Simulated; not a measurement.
# BaC2: the cost of one run

Program: an electronic-structure code. Level of theory: DFT PBE, scalar-relativistic, plane waves, PAW. These are calculated values, not measurements.

## (1) Starting point

The structure is trigonal, space group R-3m (No. 166). Conventional cell: a = 5.238 Å, b = 5.238 Å, c = 7.458 Å, α = 90.00°, β = 90.00°, γ = 120.00°. Around Ba (site symmetry -3m) lie 8 C at 3.08 to 3.10 Å. C (site symmetry 3m) is surrounded by 1 C at 1.27 Å.

Coordinates:

```
Ba C
1.0
     2.61882    1.51197    2.48595
    -2.61882    1.51197    2.48595
     0.00000   -3.02395    2.48595
Ba C
1 2
Direct
  0.00000 0.00000 0.00000
  0.58494 0.58494 0.58494
  0.41506 0.41506 0.41506
```

Source of the structure: the Materials Project (structure only).

## (2) Probe: one point at the start

File input.yaml:

```yaml
crystal:
  lattice:
    - [2.6188173636, 1.5119749099, 2.4859528344]
    - [-2.6188173636, 1.5119749099, 2.4859528344]
    - [0.0, -3.0239498197, 2.4859528344]
  atoms:
    - { symbol: Ba, position: [0.0, 0.0, 0.0] }
    - { symbol: C, position: [0.584937, 0.584937, 0.584937] }
    - { symbol: C, position: [0.415063, 0.415063, 0.415063] }
basis:
  ecutwfc: 420
kpoints:
  mp_grid: { grid: [6, 6, 6] }
hamiltonian:
  xc: pbe
scf:
  occupations: { method: gaussian, width: 0.1 }
output:
  forces: true
  stress: true
  eigenvalues: true
```

**Question.** How long does this run take on 1 thread of an x86-64 CPU, shared host, and how much memory does it need?

About 1.1 s, with a peak of 0.37 GiB.
